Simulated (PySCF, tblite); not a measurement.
# C2H13BO3Si, a solvent cluster: infrared bands, interaction energy, NMR shifts and electronic excitations, part 2 of 4

tblite 0.8.0 and PySCF 2.14.0. Atoms count from 0, parts from 1. Earlier steps stand in the parts before.

### 4 Interaction energy: PBE0-D3(BJ)/def2-SVP

The job: settings as JSON, then the geometry in Å.

```
{"job": {"kind": "inter", "xc": "PBE0", "basis": "def2-SVP", "disp": "d3bj", "pairs": true}, "charge": 0, "multiplicity": 1, "parts": [{"atoms": "0-7", "charge": 0, "multiplicity": 1}, {"atoms": "8-13", "charge": 0, "multiplicity": 1}, {"atoms": "14-19", "charge": 0, "multiplicity": 1}]}
B      1.014341     0.304029     0.470133
O     -0.194119    -0.190943     0.551294
Si    -1.751575    -0.363862     0.126944
H      1.278396     1.118840    -0.345191
H      1.835956    -0.078673     1.224806
H     -1.794432    -1.782227    -0.236819
H     -2.432359     0.000376     1.365925
H     -2.082794     0.505960    -1.005540
C     -4.933597    -1.807450     0.398172
O     -4.365967    -0.782625    -0.388781
H     -4.427222    -2.760740     0.233646
H     -6.000817    -1.918268     0.190702
H     -4.798350    -1.511287     1.435113
H     -4.445947    -1.012211    -1.320306
C     -4.387792     2.721946     0.697595
O     -5.226537     1.964536    -0.135577
H     -3.347239     2.697554     0.355797
H     -4.424350     2.369823     1.735162
H     -4.750573     3.748864     0.662151
H     -4.902211     1.051567    -0.148221
```

Method: PBE0-D3(BJ)/def2-SVP interaction energy, counterpoise and uncorrected, gas phase.

What it wrote:

```text
part 1, own basis, geometry of the cluster
coarse grid: 6896 points
cycle   1  E = -392.0680239052  dE =  1.482e-01  |g| = 6.202e-01  |ddm| = 2.634e+00
cycle   2  E = -391.9284264424  dE =  1.396e-01  |g| = 1.049e+00  |ddm| = 1.373e+00
cycle   3  E = -392.1404684806  dE = -2.120e-01  |g| = 5.192e-02  |ddm| = 9.487e-01
cycle   4  E = -392.1410721873  dE = -6.037e-04  |g| = 1.858e-02  |ddm| = 7.687e-02
cycle   5  E = -392.1411703707  dE = -9.818e-05  |g| = 1.443e-03  |ddm| = 2.306e-02
cycle   6  E = -392.1411709788  dE = -6.081e-07  |g| = 2.418e-04  |ddm| = 2.378e-03
final grid: 61208 points
cycle   7  E = -392.1985019895  dE = -1.415e-05  |g| = 6.421e-03  |ddm| = 1.394e-02
cycle   8  E = -392.1984912313  dE =  1.076e-05  |g| = 1.008e-02  |ddm| = 1.132e-02
cycle   9  E = -392.1985100269  dE = -1.880e-05  |g| = 4.551e-04  |ddm| = 7.447e-03
cycle  10  E = -392.1985100925  dE = -6.562e-08  |g| = 7.629e-05  |ddm| = 6.948e-04
cycle  11  E = -392.1985100938  dE = -1.292e-09  |g| = 2.521e-05  |ddm| = 8.652e-05
cycle  12  E = -392.1985100940  dE = -1.555e-10  |g| = 3.562e-06  |ddm| = 3.412e-05
converged SCF energy = -392.1985100940

part 2, own basis, geometry of the cluster
coarse grid: 4656 points
cycle   1  E = -115.4141229696  dE =  6.541e-02  |g| = 5.726e-01  |ddm| = 2.150e+00
cycle   2  E = -115.3662467141  dE =  4.788e-02  |g| = 7.699e-01  |ddm| = 1.015e+00
cycle   3  E = -115.4760802832  dE = -1.098e-01  |g| = 4.057e-02  |ddm| = 6.053e-01
cycle   4  E = -115.4763678055  dE = -2.875e-04  |g| = 1.623e-02  |ddm| = 3.773e-02
cycle   5  E = -115.4764301833  dE = -6.238e-05  |g| = 3.482e-03  |ddm| = 1.551e-02
cycle   6  E = -115.4764328733  dE = -2.690e-06  |g| = 1.838e-04  |ddm| = 2.684e-03
final grid: 43904 points
cycle   7  E = -115.4977970309  dE = -1.049e-05  |g| = 6.847e-03  |ddm| = 1.388e-02
cycle   8  E = -115.4977908596  dE =  6.171e-06  |g| = 8.940e-03  |ddm| = 1.037e-02
cycle   9  E = -115.4978067288  dE = -1.587e-05  |g| = 5.713e-04  |ddm| = 5.906e-03
cycle  10  E = -115.4978067995  dE = -7.073e-08  |g| = 6.576e-05  |ddm| = 5.199e-04
cycle  11  E = -115.4978068004  dE = -8.818e-10  |g| = 8.083e-06  |ddm| = 4.997e-05
converged SCF energy = -115.4978068004

part 3, own basis, geometry of the cluster
coarse grid: 4656 points
cycle   1  E = -115.4146766050  dE =  6.588e-02  |g| = 5.707e-01  |ddm| = 2.150e+00
cycle   2  E = -115.3665742052  dE =  4.810e-02  |g| = 7.693e-01  |ddm| = 1.018e+00
cycle   3  E = -115.4764116102  dE = -1.098e-01  |g| = 3.992e-02  |ddm| = 6.077e-01
cycle   4  E = -115.4766883632  dE = -2.768e-04  |g| = 1.584e-02  |ddm| = 3.676e-02
cycle   5  E = -115.4767475408  dE = -5.918e-05  |g| = 3.572e-03  |ddm| = 1.529e-02
cycle   6  E = -115.4767503878  dE = -2.847e-06  |g| = 1.883e-04  |ddm| = 2.768e-03
final grid: 43904 points
cycle   7  E = -115.4981301564  dE = -9.305e-06  |g| = 6.415e-03  |ddm| = 1.249e-02
cycle   8  E = -115.4981249221  dE =  5.234e-06  |g| = 8.332e-03  |ddm| = 9.788e-03
cycle   9  E = -115.4981387644  dE = -1.384e-05  |g| = 5.500e-04  |ddm| = 5.515e-03
cycle  10  E = -115.4981388300  dE = -6.555e-08  |g| = 6.676e-05  |ddm| = 4.998e-04
cycle  11  E = -115.4981388309  dE = -8.736e-10  |g| = 8.721e-06  |ddm| = 5.296e-05
converged SCF energy = -115.4981388309

part 1, own basis, relaxed alone
coarse grid: 6896 points
cycle   1  E = -392.0724822772  dE =  1.493e-01  |g| = 6.128e-01  |ddm| = 2.637e+00
cycle   2  E = -391.9397651768  dE =  1.327e-01  |g| = 1.028e+00  |ddm| = 1.323e+00
cycle   3  E = -392.1425776333  dE = -2.028e-01  |g| = 5.094e-02  |ddm| = 9.124e-01
cycle   4  E = -392.1431615009  dE = -5.839e-04  |g| = 1.768e-02  |ddm| = 7.457e-02
cycle   5  E = -392.1432497284  dE = -8.823e-05  |g| = 1.485e-03  |ddm| = 2.197e-02
cycle   6  E = -392.1432503864  dE = -6.580e-07  |g| = 2.428e-04  |ddm| = 2.426e-03
final grid: 61208 points
cycle   7  E = -392.1999774847  dE = -1.476e-05  |g| = 5.851e-03  |ddm| = 1.387e-02
cycle   8  E = -392.1999689687  dE =  8.516e-06  |g| = 9.089e-03  |ddm| = 1.008e-02
cycle   9  E = -392.1999842176  dE = -1.525e-05  |g| = 4.511e-04  |ddm| = 6.668e-03
cycle  10  E = -392.1999842814  dE = -6.382e-08  |g| = 7.343e-05  |ddm| = 6.753e-04
cycle  11  E = -392.1999842826  dE = -1.196e-09  |g| = 2.444e-05  |ddm| = 8.327e-05
cycle  12  E = -392.1999842827  dE = -1.493e-10  |g| = 3.489e-06  |ddm| = 3.401e-05
converged SCF energy = -392.1999842827

part 2, own basis, relaxed alone
coarse grid: 4656 points
cycle   1  E = -115.4147632277  dE =  6.780e-02  |g| = 5.715e-01  |ddm| = 2.151e+00
cycle   2  E = -115.3671645608  dE =  4.760e-02  |g| = 7.682e-01  |ddm| = 1.016e+00
cycle   3  E = -115.4764962813  dE = -1.093e-01  |g| = 4.009e-02  |ddm| = 6.058e-01
cycle   4  E = -115.4767760288  dE = -2.797e-04  |g| = 1.593e-02  |ddm| = 3.702e-02
cycle   5  E = -115.4768360011  dE = -5.997e-05  |g| = 3.534e-03  |ddm| = 1.533e-02
cycle   6  E = -115.4768387835  dE = -2.782e-06  |g| = 1.852e-04  |ddm| = 2.735e-03
final grid: 43904 points
cycle   7  E = -115.4981205985  dE = -9.623e-06  |g| = 6.433e-03  |ddm| = 1.298e-02
cycle   8  E = -115.4981154620  dE =  5.137e-06  |g| = 8.308e-03  |ddm| = 9.801e-03
cycle   9  E = -115.4981293051  dE = -1.384e-05  |g| = 5.596e-04  |ddm| = 5.516e-03
cycle  10  E = -115.4981293722  dE = -6.708e-08  |g| = 7.539e-05  |ddm| = 5.146e-04
cycle  11  E = -115.4981293733  dE = -1.111e-09  |g| = 8.939e-06  |ddm| = 5.753e-05
cycle  12  E = -115.4981293733  dE = -1.597e-11  |g| = 1.100e-06  |ddm| = 9.783e-06
converged SCF energy = -115.4981293733

part 3, own basis, relaxed alone: E = -115.4981293733 (as before)

cluster
final grid: 149016 points
cycle   1  E = -623.2165105633  dE = -1.784e-02  |g| = 4.619e-02  |ddm| = 5.929e-01
cycle   2  E = -623.2164609857  dE =  4.958e-05  |g| = 5.551e-02  |ddm| = 8.761e-02
cycle   3  E = -623.2170323579  dE = -5.714e-04  |g| = 7.657e-03  |ddm| = 4.542e-02
cycle   4  E = -623.2170427175  dE = -1.036e-05  |g| = 2.174e-03  |ddm| = 7.039e-03
cycle   5  E = -623.2170438059  dE = -1.088e-06  |g| = 7.691e-04  |ddm| = 2.530e-03
cycle   6  E = -623.2170439276  dE = -1.217e-07  |g| = 2.036e-04  |ddm| = 7.250e-04
cycle   7  E = -623.2170439350  dE = -7.365e-09  |g| = 5.040e-05  |ddm| = 1.850e-04
cycle   8  E = -623.2170439355  dE = -5.170e-10  |g| = 1.012e-05  |ddm| = 4.922e-05
converged SCF energy = -623.2170439355

part 1 in the basis of the cluster
final grid: 149016 points
cycle   1  E = -392.1994528955  dE = -9.498e-04  |g| = 2.269e-03  |ddm| = 1.555e-01
cycle   2  E = -392.1994543236  dE = -1.428e-06  |g| = 2.095e-03  |ddm| = 7.194e-03
cycle   3  E = -392.1994550585  dE = -7.349e-07  |g| = 8.175e-04  |ddm| = 2.294e-03
cycle   4  E = -392.1994551811  dE = -1.226e-07  |g| = 8.784e-05  |ddm| = 6.356e-04
cycle   5  E = -392.1994551834  dE = -2.323e-09  |g| = 1.666e-05  |ddm| = 1.216e-04
cycle   6  E = -392.1994551835  dE = -7.827e-11  |g| = 2.097e-06  |ddm| = 2.126e-05
converged SCF energy = -392.1994551835

part 2 in the basis of the cluster
final grid: 149016 points
cycle   1  E = -115.5042956224  dE = -6.491e-03  |g| = 3.059e-02  |ddm| = 3.475e-01
cycle   2  E = -115.5042501722  dE =  4.545e-05  |g| = 3.849e-02  |ddm| = 5.471e-02
cycle   3  E = -115.5045235909  dE = -2.734e-04  |g| = 3.651e-03  |ddm| = 2.899e-02
cycle   4  E = -115.5045258516  dE = -2.261e-06  |g| = 1.478e-03  |ddm| = 3.755e-03
cycle   5  E = -115.5045263983  dE = -5.467e-07  |g| = 9.657e-05  |ddm| = 1.310e-03
cycle   6  E = -115.5045264007  dE = -2.335e-09  |g| = 1.521e-05  |ddm| = 1.034e-04
cycle   7  E = -115.5045264007  dE = -6.179e-11  |g| = 1.641e-06  |ddm| = 1.943e-05
converged SCF energy = -115.5045264007

part 3 in the basis of the cluster
final grid: 149016 points
cycle   1  E = -115.4991691766  dE = -1.030e-03  |g| = 4.120e-03  |ddm| = 1.624e-01
cycle   2  E = -115.4991729775  dE = -3.801e-06  |g| = 4.241e-03  |ddm| = 1.089e-02
cycle   3  E = -115.4991761800  dE = -3.203e-06  |g| = 7.748e-04  |ddm| = 3.400e-03
cycle   4  E = -115.4991762913  dE = -1.112e-07  |g| = 1.718e-04  |ddm| = 6.893e-04
cycle   5  E = -115.4991762986  dE = -7.301e-09  |g| = 1.965e-05  |ddm| = 1.554e-04
cycle   6  E = -115.4991762986  dE = -8.743e-11  |g| = 2.135e-06  |ddm| = 1.716e-05
converged SCF energy = -115.4991762986

parts 1 and 2 in the basis of the cluster
final grid: 149016 points
cycle   1  E = -507.7109694893  dE = -1.304e-02  |g| = 4.709e-02  |ddm| = 5.082e-01
cycle   2  E = -507.7108073841  dE =  1.621e-04  |g| = 6.048e-02  |ddm| = 8.854e-02
cycle   3  E = -507.7114915291  dE = -6.841e-04  |g| = 5.924e-03  |ddm| = 4.807e-02
cycle   4  E = -507.7114977131  dE = -6.184e-06  |g| = 2.163e-03  |ddm| = 6.312e-03
cycle   5  E = -507.7114988238  dE = -1.111e-06  |g| = 6.881e-04  |ddm| = 2.457e-03
cycle   6  E = -507.7114989143  dE = -9.049e-08  |g| = 2.397e-04  |ddm| = 7.187e-04
cycle   7  E = -507.7114989251  dE = -1.075e-08  |g| = 3.058e-05  |ddm| = 1.967e-04
cycle   8  E = -507.7114989253  dE = -2.123e-10  |g| = 8.314e-06  |ddm| = 3.926e-05
converged SCF energy = -507.7114989253

parts 1 and 3 in the basis of the cluster
final grid: 149016 points
cycle   1  E = -507.6977559520  dE = -2.442e-03  |g| = 1.096e-02  |ddm| = 2.666e-01
cycle   2  E = -507.6977657196  dE = -9.768e-06  |g| = 1.160e-02  |ddm| = 2.261e-02
cycle   3  E = -507.6977918670  dE = -2.615e-05  |g| = 2.316e-03  |ddm| = 1.018e-02
cycle   4  E = -507.6977928667  dE = -9.997e-07  |g| = 5.992e-04  |ddm| = 2.129e-03
cycle   5  E = -507.6977929322  dE = -6.546e-08  |g| = 2.720e-04  |ddm| = 7.034e-04
cycle   6  E = -507.6977929469  dE = -1.473e-08  |g| = 5.910e-05  |ddm| = 2.480e-04
cycle   7  E = -507.6977929476  dE = -6.877e-10  |g| = 1.080e-05  |ddm| = 5.095e-05
converged SCF energy = -507.6977929476

parts 2 and 3 in the basis of the cluster
final grid: 149016 points
cycle   1  E = -231.0120546170  dE = -1.178e-02  |g| = 3.345e-02  |ddm| = 4.640e-01
cycle   2  E = -231.0120618634  dE = -7.246e-06  |g| = 3.942e-02  |ddm| = 6.491e-02
cycle   3  E = -231.0123479121  dE = -2.860e-04  |g| = 5.527e-03  |ddm| = 3.082e-02
cycle   4  E = -231.0123532621  dE = -5.350e-06  |g| = 1.660e-03  |ddm| = 5.093e-03
cycle   5  E = -231.0123539181  dE = -6.559e-07  |g| = 4.657e-04  |ddm| = 1.832e-03
cycle   6  E = -231.0123539700  dE = -5.195e-08  |g| = 3.384e-05  |ddm| = 3.930e-04
cycle   7  E = -231.0123539702  dE = -1.496e-10  |g| = 2.614e-05  |ddm| = 4.632e-05
converged SCF energy = -231.0123539702

Interaction energy (kcal/mol)
  counterpoise      -11.838
  uncorrected       -17.304
  dispersion part    -3.124
  deformation         1.111
  binding           -10.727

Decomposition of the uncorrected value (kcal/mol)
  electrostatic     -15.685
  Pauli              13.035
  orbital           -11.530
  dispersion         -3.124

Charge of each part in the cluster: -0.029 0.048 -0.019

Pairs (kcal/mol): 1-2 -6.159, 1-3 -0.431, 2-3 -6.154
  two-body sum -12.745, many-body rest 0.907
```

Wall time 49 s (1 thread of Intel Xeon Platinum 8488C, shared host); peak memory 0.6 GiB.

Contacts at this geometry (a selection, picked against the atoms' radii; other short pairs can be missing):

| atoms | distance (Å) | kind (by distance and angle) | angle (°) |
| --- | --- | --- | --- |
| H19···O9 | 1.93 | hydrogen bond | 173 |
| Si2···O9 | 2.70 | tetrel bond | 175 |

The decomposition goes in steps from the parts' own densities: electrostatics between them unchanged, then the rise on making their orbitals orthogonal (called Pauli here; it holds the exchange-correlation between the parts too, so it can be small or negative at long range), then orbital relaxation, then the dispersion term. Charges of the parts share the cluster's density out in proportion to the parts' own densities.

The SCF energies in the log hold no dispersion term; the tabulated energies do.

The parts:

```
part    SMILES  deformation (kcal/mol)  HOMO alone (eV)  charge in the cluster (e)
   1  BO[SiH3]                    0.91            -8.00                     -0.029
   2        CO                    0.20            -7.54                      0.048
   3        CO                   -0.01            -7.54                     -0.019
```

(Continued in part 3 of 4.)
